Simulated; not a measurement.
This script drives the Python package of the program (0.2.0).

Script `run_freq.py`:
```python
# -*- coding: utf-8 -*-
"""Vibrations of CH5BCl2O."""

import dft as az
from ase import Atoms
from ase.thermochemistry import IdealGasThermo
import numpy as np

SETTINGS = {
    "basis": "cc-pVDZ",
    "functional": "r2SCAN",
}

atoms = Atoms(["C", "B", "O", "Cl", "Cl", "H", "H", "H", "H", "H"], positions=[
    [-1.0547, -0.584, 0.1769],
    [0.1992, 0.1955, -0.4064],
    [1.3133, -0.0282, 0.4931],
    [0.6782, -0.4864, -2.0854],
    [-0.1392, 2.0142, -0.5973],
    [-1.951, -0.3916, -0.5409],
    [-1.3547, -0.1063, 1.1536],
    [-0.8606, -1.606, 0.2827],
    [2.1145, 0.483, 0.1585],
    [1.1381, 0.4586, 1.3681],
])
molecule = az.Crystal.molecule_from_ase(atoms)

calc = molecule.calculation().basis(gaussian=SETTINGS["basis"]).functional(SETTINGS["functional"])
symbols = [site.symbol for site in molecule.cartesian_sites]
start = np.array([site.position_ang for site in molecule.cartesian_sites], dtype=float)
rep = calc.relax(force_tolerance=0.003, max_steps=100).run().report
end = np.array(rep["positions_ang"])

print("final positions (A) and the move of each atom")
for symbol, xyz, old in zip(symbols, end, start):
    print(f"{symbol:2s} {xyz[0]:10.5f} {xyz[1]:10.5f} {xyz[2]:10.5f}   {np.linalg.norm(xyz - old):7.4f}")

# same settings at the minimum
minimum = az.Crystal.molecule()
for symbol, xyz in zip(symbols, end):
    minimum = minimum.atom(symbol, xyz.tolist())
vibrating = (
    minimum.calculation()
    .basis(gaussian=SETTINGS["basis"])
    .functional(SETTINGS["functional"])
    .phonons(temperatures=(298.15, 498.15, 100))
)
vib = vibrating.run().report["vibrations"]
sums = vib["harmonic_sums"]
modes = [m["omega_inv_cm"] for m in sums["modes_at_gamma"] if m["rigid_motion"] == "no"]
print("frequencies (1/cm):", " ".join(f"{w:.0f}" for w in modes))
print("imaginary modes:", sum(w < 0 for w in modes), " zero-point energy:", round(sums["zero_point_energy_ev"], 4), "eV")
# rigid rotor and ideal gas, symmetry number taken as one
gas = IdealGasThermo(vib_energies=[w / 8065.544 for w in modes if w > 0], geometry="linear" if len(modes) == 3 * len(symbols) - 5 else "nonlinear",
                     atoms=Atoms(symbols, positions=end), symmetrynumber=1, spin=0.0)
print(f"H(298 K) - E = {gas.get_enthalpy(298.15, verbose=False):.4f} eV")
print(f"S(298 K, 1 bar) = {96485.33 * gas.get_entropy(298.15, 1e5, verbose=False):.1f} J/(mol K) with symmetry number 1")
```

It is started by `python run_freq.py`. Estimate its wall time and peak memory on 1 thread of Intel(R) Xeon(R) Platinum 8488C (Sapphire Rapids), on a shared host.

It took about 5.2 min, with a peak of 0.3 GiB, for 2 runs of the engine.

```console
$ python run_freq.py
final positions (A) and the move of each atom
C    -1.15369   -0.60225    0.13167    0.1104
B     0.03174    0.27239   -0.41261    0.1844
O     1.32838    0.11176    0.71887    0.2661
Cl    0.85470   -0.32470   -1.95878    0.2708
Cl   -0.21647    2.10591   -0.38604    0.2429
H    -2.01089   -0.53428   -0.55801    0.1557
H    -1.49826   -0.25640    1.11985    0.2104
H    -0.87648   -1.66629    0.20807    0.0972
H     2.08174   -0.19063    0.17377    0.6746
H     1.54232    1.03329    0.96612    0.8095
frequencies (1/cm): 114 204 206 232 290 295 316 436 529 612 726 824 890 1006 1080 1329 1434 1438 1618 3038 3131 3132 3626 3720
imaginary modes: 0  zero-point energy: 1.8738 eV
H(298 K) - E = 2.1000 eV
S(298 K, 1 bar) = 351.1 J/(mol K) with symmetry number 1
```

The frequencies are harmonic and unscaled, in a modest basis. The result belongs to the one conformer reached from this start, and soft torsions count as harmonic oscillators. The entropy takes a symmetry number of 1; a symmetric molecule's is lower by R ln(sigma).

(A comment or docstring line of the script was reworded after the run, the code is as it ran; lines on the test bed's own set-up are left out of the output.)
